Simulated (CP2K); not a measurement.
# GaNH3 (SMILES [NH2][GaH]): UBLYP-D3(BJ)/DZVP-MOLOPT-SR-GTH (core potential), part 2 of 2

CP2K 2026.2. The steps go on from the part before.

## (3) The singlet cation, same level

molecule.xyz

```xyz
5

N     -0.211900    -0.684000     0.064700
Ga     0.815500     0.782900     0.417000
H     -0.946800    -0.701300    -0.625100
H     -0.115200    -1.569300     0.532000
H      0.508200     2.097900    -0.430100
```

calc.inp

```
&GLOBAL
 PROJECT_NAME calc
 RUN_TYPE ENERGY
 PRINT_LEVEL MEDIUM
&END

&FORCE_EVAL
 METHOD QUICKSTEP
 &DFT
  BASIS_SET_FILE_NAME BASIS_MOLOPT
  POTENTIAL_FILE_NAME GTH_POTENTIALS
  CHARGE 1
  &QS
   METHOD GPW
   EPS_DEFAULT 1.0E-10
  &END
  &MGRID
   CUTOFF 400
   REL_CUTOFF 50
   NGRIDS 4
  &END
  &POISSON
   PERIODIC NONE
   POISSON_SOLVER MULTIPOLE
  &END
  &SCF
   SCF_GUESS ATOMIC
   EPS_SCF 1.0E-06
   MAX_SCF 150
   ADDED_MOS 10
   &DIAGONALIZATION
    ALGORITHM STANDARD
   &END
   &MIXING
    METHOD BROYDEN_MIXING
    ALPHA 0.3
    NBUFFER 8
   &END
  &END
  &XC
   &XC_FUNCTIONAL BLYP
   &END
   &VDW_POTENTIAL
    POTENTIAL_TYPE PAIR_POTENTIAL
    &PAIR_POTENTIAL
     TYPE DFTD3(BJ)
     PARAMETER_FILE_NAME dftd3.dat
     REFERENCE_FUNCTIONAL BLYP
     R_CUTOFF 15
    &END
   &END
  &END
  &PRINT
   &MOMENTS
    PERIODIC F
    REFERENCE COM
    MAX_MOMENT 1
   &END
   &MO ON
    ENERGIES T
    OCCUPATION_NUMBERS T
    NDIGITS 6
    &EACH
     QS_SCF 0
    &END
    ADD_LAST NUMERIC
   &END
   &HIRSHFELD OFF
   &END
  &END
 &END
 &SUBSYS
  &CELL
   ABC 8.8 10.7 8.2
   PERIODIC NONE
  &END
  &TOPOLOGY
   COORD_FILE_NAME molecule.xyz
   COORD_FILE_FORMAT XYZ
   &CENTER_COORDINATES
   &END
  &END
  &KIND N
   BASIS_SET DZVP-MOLOPT-SR-GTH-q5
   POTENTIAL GTH-BLYP-q5
  &END
  &KIND Ga
   BASIS_SET DZVP-MOLOPT-SR-GTH-q13
   POTENTIAL GTH-BLYP-q13
  &END
  &KIND H
   BASIS_SET DZVP-MOLOPT-SR-GTH-q1
   POTENTIAL GTH-BLYP-q1
  &END
 &END
&END
```

Command:

```console
$ OMP_NUM_THREADS=1 cp2k.psmp -i calc.inp -o calc.out
```

Output:

```text
CP2K| version string:                                       CP2K version 2026.2
 CP2K| Input file name                                                  calc.inp

 GLOBAL| Basis set file name                                        BASIS_MOLOPT
 GLOBAL| Potential file name                                      GTH_POTENTIALS
 GLOBAL| Coordinate file name                                       molecule.xyz
 GLOBAL| Method name                                                        CP2K
 GLOBAL| Project name                                                       calc
 GLOBAL| Run type                                                         ENERGY
 GLOBAL| FFT library                                                       FFTW3
 GLOBAL| Diagonalization library                                       ScaLAPACK
 GLOBAL| Global print level                                               MEDIUM
 GLOBAL| Total number of message passing processes                             1
 GLOBAL| Number of threads for this process                                    1
 GLOBAL| CPU model name                                                  UNKNOWN

 CELL| Volume [angstrom^3]:                                           772.112000
 CELL| Vector a [angstrom]:       8.800     0.000     0.000   |a| =     8.800000
 CELL| Vector b [angstrom]:       0.000    10.700     0.000   |b| =    10.700000
 CELL| Vector c [angstrom]:       0.000     0.000     8.200   |c| =     8.200000
 CELL| Angle (b,c), alpha [degree]:                                    90.000000
 CELL| Angle (a,c), beta  [degree]:                                    90.000000
 CELL| Angle (a,b), gamma [degree]:                                    90.000000
 CELL| Numerically orthorhombic:                                             YES
 CELL| Periodicity                                                          NONE

 GENERATE|  Preliminary Number of Bonds generated:                             0
 GENERATE|  Achieved consistency in connectivity generation.

 PW_GRID| Information for grid number                                          1
 PW_GRID| Cutoff [a.u.]                                                     27.8
 PW_GRID| spherical cutoff:                                                   NO
 PW_GRID|   Bounds   1              0      49                Points:          50
 PW_GRID|   Bounds   2              0      49                Points:          50
 PW_GRID|   Bounds   3              0      49                Points:          50
 PW_GRID| Volume element (a.u.^3)  0.4168E-01     Volume (a.u.^3)      5210.4701
 PW_GRID| Grid span                                                    HALFSPACE

 DFT| Spin restricted Kohn-Sham (RKS) calculation                            RKS
 DFT| Multiplicity                                                             1
 DFT| Number of spin states                                                    1
 DFT| Charge                                                                   1
 DFT| Self-interaction correction (SIC)                                       NO
 DFT| Cutoffs: density                                              1.000000E-10
 DFT|          gradient                                             1.000000E-10
 DFT|          tau                                                  1.000000E-10
 DFT|          cutoff_smoothing_range                               0.000000E+00
 DFT| XC density smoothing                                                  NONE
 DFT| XC derivatives                                                          PW

 FUNCTIONAL| BECKE88:
 FUNCTIONAL| LYP:

 vdW POTENTIAL|                                                   Pair Potential
 vdW POTENTIAL|          DFT-D3 (Version 3.1)
 vdW POTENTIAL|          Potential Form: S. Grimme et al, JCP 132: 154104 (2010)
 vdW POTENTIAL|          BJ Damping: S. Grimme et al, JCC 32: 1456 (2011)
 vdW POTENTIAL|          Cutoff Radius [Bohr]:                             28.35
 vdW POTENTIAL|          s6 Scaling Factor:                               1.0000
 vdW POTENTIAL|          a1 Damping Factor:                               0.4298
 vdW POTENTIAL|          s8 Scaling Factor:                               2.6996
 vdW POTENTIAL|          a2 Damping Factor:                               4.2359
 vdW POTENTIAL|          Cutoff for CN calculation:                   0.1000E-05

 QS| Method:                                                                 GPW
 QS| Density plane wave grid type                        NON-SPHERICAL FULLSPACE
 QS| Number of grid levels:                                                    4
 QS| Density cutoff [a.u.]:                                                200.0
 QS| Multi grid cutoff [a.u.]: 1) grid level                               200.0
 QS|                           2) grid level                                66.7
 QS|                           3) grid level                                22.2
 QS|                           4) grid level                                 7.4
 QS| Grid level progression factor:                                          3.0
 QS| Relative density cutoff [a.u.]:                                        25.0
 QS| Interaction thresholds: eps_pgf_orb:                                1.0E-05
 QS|                         eps_filter_matrix:                          0.0E+00
 QS|                         eps_core_charge:                            1.0E-12
 QS|                         eps_rho_gspace:                             1.0E-10
 QS|                         eps_rho_rspace:                             1.0E-10
 QS|                         eps_gvg_rspace:                             1.0E-05
[... 141 lines left out ...]
  Step     Update method      Time    Convergence         Total energy    Change
[... 1 line left out ...]
  Decoupling Energy:                                               0.0928481206
[... 1 line left out ...]
  Decoupling Energy:                                               0.0915063495
[... 1 line left out ...]
  Decoupling Energy:                                               0.0905125754
[... 1 line left out ...]
  Decoupling Energy:                                               0.0897844187
[... 1 line left out ...]
  Decoupling Energy:                                               0.0895853145
[... 1 line left out ...]
  Decoupling Energy:                                               0.0892462565
[... 1 line left out ...]
  Decoupling Energy:                                               0.0890646847
[... 1 line left out ...]
  Decoupling Energy:                                               0.0889868176
[... 1 line left out ...]
  Decoupling Energy:                                               0.0889389335
[... 1 line left out ...]
  Decoupling Energy:                                               0.0889048135
[... 1 line left out ...]
  Decoupling Energy:                                               0.0889168212
[... 1 line left out ...]
  Decoupling Energy:                                               0.0889192294
[... 1 line left out ...]
  Decoupling Energy:                                               0.0889240524
[... 1 line left out ...]
  Decoupling Energy:                                               0.0889306074
[... 1 line left out ...]
  Decoupling Energy:                                               0.0889312982
[... 1 line left out ...]
  Decoupling Energy:                                               0.0889317846
[... 1 line left out ...]
  Decoupling Energy:                                               0.0889306039
[... 1 line left out ...]
  Decoupling Energy:                                               0.0889300748
[... 1 line left out ...]
  Decoupling Energy:                                               0.0889290787
[... 1 line left out ...]
  Decoupling Energy:                                               0.0889283192
[... 1 line left out ...]
  Decoupling Energy:                                               0.0889285685
[... 1 line left out ...]
  Decoupling Energy:                                               0.0889288980
[... 1 line left out ...]
  Decoupling Energy:                                               0.0889289827
[... 1 line left out ...]
  Decoupling Energy:                                               0.0889290418
[... 1 line left out ...]
  Decoupling Energy:                                               0.0889290491
[... 1 line left out ...]
  Decoupling Energy:                                               0.0889290399
[... 1 line left out ...]
  Decoupling Energy:                                               0.0889289981
[... 1 line left out ...]
  Decoupling Energy:                                               0.0889289972
[... 1 line left out ...]
  Decoupling Energy:                                               0.0889290779
[... 1 line left out ...]
  Decoupling Energy:                                               0.0889290848
[... 1 line left out ...]
  Decoupling Energy:                                               0.0889290417
[... 1 line left out ...]
  Decoupling Energy:                                               0.0889290684
[... 1 line left out ...]
  Decoupling Energy:                                               0.0889290598
[... 1 line left out ...]
  Decoupling Energy:                                               0.0889290860
[... 1 line left out ...]
  Decoupling Energy:                                               0.0889290987
[... 1 line left out ...]
  Decoupling Energy:                                               0.0889291026
[... 2 lines left out ...]
  *** SCF run converged in    36 steps ***

  Electronic density on regular grids:        -19.9999999991        0.0000000009
  Core density on regular grids:               20.9999999986       -0.0000000014
  Total charge density on r-space grids:        0.9999999995
  Total charge density g-space grids:           0.9999999995

  Overlap energy of the core charge distribution:               0.00000028315541
  Self energy of the core charge distribution:               -126.45674424232419
  Core Hamiltonian energy:                                     37.91356744181299
  Hartree energy:                                              16.20991106445229
  Exchange-correlation energy:                                -13.43131840549667
  Dispersion energy:                                           -0.00493312412081

  Total energy:                                               -85.76951698252098

 MO| EIGENVALUES AND OCCUPATION NUMBERS
 MO|
 MO|  Index      Eigenvalue [a.u.]        Eigenvalue [eV]             Occupation
 MO|      1              -1.014588             -27.608348               2.000000
 MO|      2              -0.992404             -27.004691               2.000000
 MO|      3              -0.988604             -26.901295               2.000000
[... 16 lines of this table left out ...]
 MO|     20               0.074201               2.019115               0.000000
 MO| Sum:                                                              20.000000
 MO| E(Fermi):           -0.451049 a.u.        -12.273666 eV
 MO| Band gap:            0.034946 a.u.          0.950933 eV

 !-----------------------------------------------------------------------------!
                     Mulliken Population Analysis

 #  Atom  Element  Kind  Atomic population                           Net charge
       1     N        1          5.135377                             -0.135377
       2     Ga       2         12.319468                              0.680532
       3     H        3          0.851538                              0.148462
       4     H        3          0.861635                              0.138365
       5     H        3          0.831982                              0.168018
 # Total charge                             20.000000                  1.000000

 !-----------------------------------------------------------------------------!

 ELECTRIC/MAGNETIC MOMENTS
  Reference Point [Bohr]              9.60058998     10.58713105      8.47741790
  Charges
    Electronic=    -20.00000000    Core=    21.00000000    Total=     1.00000000
  Dipoles are based on the traditional operator.
  Dipole moment [Debye]
    X=  0.3698135E+00 Y= -0.6965554E-01 Z=  0.3783279E+00  Total=      0.5336159

 ENERGY| Total FORCE_EVAL ( QS ) energy [hartree]            -85.769516982520983

 MEMORY| Estimated peak process memory [MiB]                                1141

 -------------------------------------------------------------------------------
 ----                             MULTIGRID INFO                            ----
 -------------------------------------------------------------------------------
 count for grid        1:          15988          cutoff [a.u.]          200.00
 count for grid        2:           6101          cutoff [a.u.]           66.67
 count for grid        3:           4491          cutoff [a.u.]           22.22
 count for grid        4:           1015          cutoff [a.u.]            7.41
 total gridlevel count  :          27595

 -------------------------------------------------------------------------------
 -                                                                             -
 -                                T I M I N G                                  -
 -                                                                             -
 -------------------------------------------------------------------------------
 SUBROUTINE                       CALLS  ASD         SELF TIME        TOTAL TIME
                                MAXIMUM       AVERAGE  MAXIMUM  AVERAGE  MAXIMUM
 CP2K                                 1  1.0    0.058    0.058   29.783   29.783
 qs_energies                          1  2.0    0.000    0.000   29.311   29.311
 scf_env_do_scf                       1  3.0    0.000    0.000   28.934   28.934
 scf_env_do_scf_inner_loop           36  4.0    0.003    0.003   28.934   28.934
 qs_ks_update_qs_env                 36  5.0    0.000    0.000   19.475   19.475
 rebuild_ks_matrix                   36  6.0    0.000    0.000   19.473   19.473
 qs_ks_build_kohn_sham_matrix        36  7.0    0.005    0.005   19.472   19.472
 fft_wrap_pw1pw2                    653 10.1    0.012    0.012   16.730   16.730
 fft_wrap_pw1pw2_200                434 11.4    0.102    0.102   16.208   16.208
 qs_vxc_create                       36  8.0    0.001    0.001   13.957   13.957
 xc_vxc_pw_create                    36  9.0    0.265    0.265   13.956   13.956
 fft3d_s                            654 12.1    9.731    9.731    9.739    9.739
 xc_pw_derive                       216 11.0    0.002    0.002    9.522    9.522
 xc_pw_divergence                    36 10.0    0.001    0.001    7.115    7.115
 xc_rho_set_and_dset_create          36 10.0    0.705    0.705    6.457    6.457
 -------------------------------------------------------------------------------

 -------------------------------------------------------------------------------
```

Wall time 30 s (1 thread of Arm Neoverse V2, shared host); peak memory 1.1 GiB.

## (4) Outcome

The summary covers parts 1 to 2.

At UBLYP-D3(BJ)/DZVP-MOLOPT-SR-GTH (core potential):

| quantity | value |
| --- | --- |
| doublet GaNH3: total energy | -86.05829 Eh |
| doublet GaNH3: dipole moment | 0.93 D |
| doublet GaNH3: HOMO energy (highest over α and β) | -4.38 eV |
| doublet GaNH3: LUMO energy (lowest over α and β) | -3.46 eV |
| doublet GaNH3: dispersion energy | -12.95 kJ/mol |
| doublet GaNH3: ⟨S²⟩ | 0.752 |
| singlet cation: total energy | -85.76952 Eh |
| singlet cation: HOMO energy | -12.27 eV |
| singlet cation: LUMO energy | -11.32 eV |
| singlet cation: HOMO–LUMO gap | 0.95 eV |
| singlet cation: dispersion energy | -12.95 kJ/mol |
| vertical ionisation energy (to the singlet cation) | 7.858 eV |

**Reading.** The vertical ionisation energy comes to 7.86 eV (181 kcal/mol). Only the singlet of the ionised species was computed; a triplet could lie lower.
